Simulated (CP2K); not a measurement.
# CH6BClSi2 (SMILES ClC1B[SiH2][SiH2]1): PM6

What is the vertical singlet–triplet gap of CH6BClSi2 at PM6? 

The results are computed with CP2K 2026.2.

2 further runs of the same task are left out: 1 that didn't finish, 1 set aside as unsound or not needed.

**1. The structure to begin with**

CH6BClSi2: 11 atoms, total charge 0, spin state singlet. SMILES: `ClC1B[SiH2][SiH2]1`. Geometry: a rough force-field guess.

Bond lengths: Cl1–C2 1.719 Å, C2–B3 1.606 Å, B3–Si4 1.930 Å, C2–Si5 1.873 Å, Si4–Si5 2.183 Å, C2–H6 1.122 Å, B3–H7 1.224 Å, Si4–H8 1.439 Å, Si4–H9 1.543 Å, Si5–H10 1.435 Å, Si5–H11 1.481 Å. Some angles: Cl1–C2–B3 108.6°, Cl1–C2–Si5 111.1°, B3–C2–Si5 105.4°, C2–B3–Si4 92.2°, B3–Si4–Si5 84.5°, C2–Si5–Si4 77.8°, Cl1–C2–H6 109.9°, B3–C2–H6 111.3°, Si5–C2–H6 110.5°, C2–B3–H7 134.7°.

**2. Energy and gradient at PM6**

Input file qs.inp:

```
&GLOBAL
 PROJECT qs
 RUN_TYPE ENERGY_FORCE
 PRINT_LEVEL MEDIUM
&END

&FORCE_EVAL
 METHOD QUICKSTEP
 &DFT
  CHARGE 0
  MULTIPLICITY 1
  &QS
   METHOD PM6
   EPS_DEFAULT 1.0E-10
   &SE
    &COULOMB
     CUTOFF [angstrom] 50
     RC_RANGE [angstrom] 0
    &END
    &EXCHANGE
     CUTOFF [angstrom] 50
     RC_RANGE [angstrom] 0
    &END
   &END
  &END
  &POISSON
   PERIODIC NONE
   POISSON_SOLVER ANALYTIC
  &END
  ! SCF settings
  &SCF
   SCF_GUESS ATOMIC
   EPS_SCF 1.0E-07
   MAX_SCF 150
   ADDED_MOS 2
   &DIAGONALIZATION
    ALGORITHM STANDARD
   &END
   &MIXING
    METHOD DIRECT_P_MIXING
    ALPHA 0.4
   &END
  &END
  &PRINT
   &MOMENTS
    PERIODIC F
    REFERENCE COM
    MAX_MOMENT 1
   &END
   &MO ON
    ENERGIES T
    OCCUPATION_NUMBERS T
    NDIGITS 6
    &EACH
     QS_SCF 0
    &END
    ADD_LAST NUMERIC
   &END
   &HIRSHFELD OFF
   &END
  &END
 &END
 &SUBSYS
  ! box in angstrom
  &CELL
   ABC [angstrom] 11.4 12.4 12.6
   PERIODIC NONE
  &END
  &COORD
   UNIT bohr
   Cl    -2.2047435     4.1721373     0.7921732
   C      0.1657290     2.1707284    -0.1681856
   B      1.2419280     0.7095922     2.2640809
   Si     0.4743213    -2.5511303     0.8216529
   Si    -1.0867815    -0.3584810    -2.3039541
   H      1.6922497     3.2760292    -1.1395049
   H      2.3583782     1.3505873     4.1849875
   H      2.6153810    -4.0870997     0.1483435
   H     -1.6525655    -3.7958929     2.3785983
   H      0.4040234    -0.6370267    -4.5521613
   H     -3.8843320    -0.3567803    -2.3871020
  &END
  &TOPOLOGY
   &CENTER_COORDINATES
   &END
  &END
 &END
 ! extra output
 &PRINT
  &FORCES ON
  &END
 &END
&END
```

Launch:

```console
$ OMP_NUM_THREADS=1 cp2k.psmp -i qs.inp > qs.out 2>&1
```

Log:

```text
CP2K| version string:                                       CP2K version 2026.2
[...]
 GLOBAL| Method name                                                        CP2K
[...]
 GLOBAL| Run type                                                   ENERGY_FORCE
[...]
                             - Atoms:                                         11
[...]
                             - Spherical basis functions:                     41
[...]
 Number of electrons:                                                         28
[...]
     1 P_Mix/Diag. 0.40E+00    0.0     0.80192026       -18.5021115184 -1.85E+01
[...]
    26 DIIS/Diag.  0.52E-07    0.0     0.00000008       -24.1243468358 -1.21E-13
  *** SCF run converged in    26 steps ***
  Core-core repulsion energy [eV]:                           1607.36006330784357
  Core Hamiltonian energy [eV]:                              -997.12189815694012
  Two-electron integral energy [eV]:                        -2533.39005437930700
  Electronic energy [eV]:                                   -2263.81692534659396
  Total energy [eV]:                                         -656.45686203875005
  Atomic reference energy [eV]:                               659.49465600034694
  Heat of formation [kcal/mol]:                                70.05319850516010
[...]
 SE_DIPOLE| Moment [Debye]         -0.80524842       0.42118520       0.92496250
 SE_DIPOLE| Derivative [a.u.]       0.00000000       0.00000000       0.00000000
 ENERGY| Total FORCE_EVAL ( QS ) energy [hartree]            -24.124346835840356
 FORCES| Atomic forces [hartree/bohr]
 FORCES|   Atom     x               y               z               |f|
 FORCES|      1 -2.04180120E-02  2.17251098E-02  1.28684500E-02   3.24726441E-02
 FORCES|      2  2.29670113E-02  9.41417926E-03  3.68745259E-03   2.50939771E-02
 FORCES|      3  2.28557201E-02  2.81917441E-02  2.09905028E-02   4.19256435E-02
 FORCES|      4 -4.10690832E-02 -2.57666276E-02 -1.81124057E-02   5.17556560E-02
 FORCES|      5  1.56189212E-03 -2.87287343E-02  3.01272708E-02   4.16585181E-02
 FORCES|      6  4.20547392E-03  6.45962674E-04  4.11162601E-03   5.91681901E-03
 FORCES|      7 -1.50670771E-02  6.66891176E-03 -2.03580307E-02   2.61904679E-02
 FORCES|      8  1.56259473E-02 -1.75049879E-02  2.49853110E-03   2.35974043E-02
 FORCES|      9  1.16249072E-02 -2.37515146E-03 -2.56386623E-03   1.21389135E-02
 FORCES|     10  1.36518633E-03  4.28019172E-03 -2.25853189E-02   2.30278181E-02
 FORCES|     11 -3.65196601E-03  3.44940201E-03 -1.06642117E-02   1.17881568E-02
 FORCES| Sum     7.49400542E-16 -6.31439345E-16 -1.24900090E-16
 FORCES| Total atomic force                                       9.87885039E-16
[...]
```

Wall time 1.1 s (1 thread of Intel Xeon Platinum 8375C at 2.90GHz (Ice Lake), shared host); peak memory 0.19 GiB.

**3. The triplet at the same level**

Input file mol.inp:

```
&GLOBAL
   PROJECT_NAME mol
   RUN_TYPE ENERGY_FORCE
   PRINT_LEVEL MEDIUM
&END

&FORCE_EVAL
   METHOD QS
   &DFT
      MULTIPLICITY 3
      LSD T
      &QS
         METHOD PM6
         EPS_DEFAULT 1.0E-10
         &SE
            &COULOMB
               CUTOFF [angstrom] 50
               RC_RANGE [angstrom] 0
            &END
            &EXCHANGE
               CUTOFF [angstrom] 50
               RC_RANGE [angstrom] 0
            &END
         &END
      &END
      &POISSON
         PERIODIC NONE
         POISSON_SOLVER ANALYTIC
      &END
      &SCF
         SCF_GUESS ATOMIC
         EPS_SCF 1.0E-07
         MAX_SCF 150
         ADDED_MOS 4
         &DIAGONALIZATION
            ALGORITHM STANDARD
         &END
         &MIXING
            METHOD DIRECT_P_MIXING
            ALPHA 0.4
         &END
      &END
      &PRINT
         &MOMENTS
            PERIODIC F
            REFERENCE COM
            MAX_MOMENT 1
         &END
         &MO ON
            ENERGIES T
            OCCUPATION_NUMBERS T
            NDIGITS 6
            &EACH
               QS_SCF 0
            &END
            ADD_LAST NUMERIC
         &END
         &HIRSHFELD OFF
         &END
      &END
   &END
   &SUBSYS
      &CELL
         ABC 11.4 12.4 12.6
         PERIODIC NONE
      &END
      &COORD
         UNIT bohr
         Cl    -2.2047435     4.1721373     0.7921732
         C      0.1657290     2.1707284    -0.1681856
         B      1.2419280     0.7095922     2.2640809
         Si     0.4743213    -2.5511303     0.8216529
         Si    -1.0867815    -0.3584810    -2.3039541
         H      1.6922497     3.2760292    -1.1395049
         H      2.3583782     1.3505873     4.1849875
         H      2.6153810    -4.0870997     0.1483435
         H     -1.6525655    -3.7958929     2.3785983
         H      0.4040234    -0.6370267    -4.5521613
         H     -3.8843320    -0.3567803    -2.3871020
      &END
      &TOPOLOGY
         &CENTER_COORDINATES
         &END
      &END
   &END
   &PRINT
      &FORCES ON
      &END
   &END
&END
```

Launch:

```console
$ OMP_NUM_THREADS=1 cp2k.psmp -i mol.inp > mol.out 2>&1
```

Log:

```text
CP2K| version string:                                       CP2K version 2026.2
[...]
 GLOBAL| Method name                                                        CP2K
[...]
 GLOBAL| Run type                                                   ENERGY_FORCE
[...]
                             - Atoms:                                         11
[...]
                             - Spherical basis functions:                     41
[...]
 Number of electrons:                                                         15
[...]
     1 P_Mix/Diag. 0.40E+00    0.0     0.39857113       -18.5021115184 -1.85E+01
[...]
    40 DIIS/Diag.  0.93E-07    0.0     0.00000010       -24.0643810670 -2.34E-13
  *** SCF run converged in    40 steps ***
  Core-core repulsion energy [eV]:                           1607.36006330784357
  Core Hamiltonian energy [eV]:                              -994.25698460489139
  Two-electron integral energy [eV]:                        -2535.85637837308923
  Electronic energy [eV]:                                   -2262.18517379143623
  Total energy [eV]:                                         -654.82511048359243
  Atomic reference energy [eV]:                               659.49465600034694
  Heat of formation [kcal/mol]:                               107.68228627399408
[...]
 SE_DIPOLE| Moment [Debye]         -0.44300735       2.20822400       2.12314617
 SE_DIPOLE| Derivative [a.u.]       0.00000000       0.00000000       0.00000000
 ENERGY| Total FORCE_EVAL ( QS ) energy [hartree]            -24.064381066963819
 FORCES| Atomic forces [hartree/bohr]
 FORCES|   Atom     x               y               z               |f|
 FORCES|      1 -2.05781195E-02  2.06816455E-02  1.40790361E-02   3.23945786E-02
 FORCES|      2  2.64159237E-02 -1.19066321E-02 -1.81016459E-03   2.90318034E-02
 FORCES|      3  7.54618911E-03  5.36260880E-02  1.39486054E-02   5.59219624E-02
 FORCES|      4 -4.28093611E-02 -1.59342676E-02 -2.43554915E-02   5.17661303E-02
 FORCES|      5  3.52895491E-03 -2.55761237E-02  3.42124662E-02   4.28612234E-02
 FORCES|      6  4.53573421E-03  1.72747257E-03  6.63131441E-03   8.21774770E-03
 FORCES|      7 -8.40633074E-03 -1.36708156E-02 -1.69197001E-02   2.33202454E-02
 FORCES|      8  1.35680711E-02 -1.36946299E-02  5.78224088E-03   2.01263447E-02
 FORCES|      9  1.71213161E-02  8.12775236E-04 -1.42644418E-03   1.71998491E-02
 FORCES|     10  1.38631321E-03  2.39823325E-03 -2.06381125E-02   2.08231860E-02
 FORCES|     11 -2.30869094E-03  1.53625435E-03 -9.50375024E-03   9.90007070E-03
 FORCES| Sum    -1.52655666E-16  5.41233725E-16  6.93889390E-17
 FORCES| Total atomic force                                       5.66614968E-16
[...]
```

Wall time 1.1 s (1 thread of Intel Xeon Platinum 8375C at 2.90GHz (Ice Lake), shared host); peak memory 0.19 GiB.

**4. Outcome**

Level: PM6.

| quantity | value |
| --- | --- |
| singlet: total energy | -24.12435 Eh |
| singlet: dipole moment | 1.30 D |
| singlet: HOMO energy | -8.25 eV |
| singlet: LUMO energy | -1.10 eV |
| singlet: HOMO–LUMO gap | 7.15 eV |
| singlet: heat of formation at this unrelaxed shape | 70.1 kcal/mol |
| singlet: largest force on an atom | 2.661 eV/Å |
| triplet: total energy | -24.06438 Eh |
| triplet: dipole moment | 3.10 D |
| triplet: HOMO energy (highest over α and β) | -7.06 eV |
| triplet: LUMO energy (lowest over α and β) | -2.76 eV |
| triplet: heat of formation at this unrelaxed shape | 107.7 kcal/mol |
| triplet: largest force on an atom | 2.876 eV/Å |
| vertical energy of the triplet above the singlet | 1.632 eV |

**Reading.** At this shape the triplet lies 1.63 eV (38 kcal/mol) above the singlet. The largest force (singlet) is 2.66 eV/Å: the shape isn't a stationary point for this species at this level.
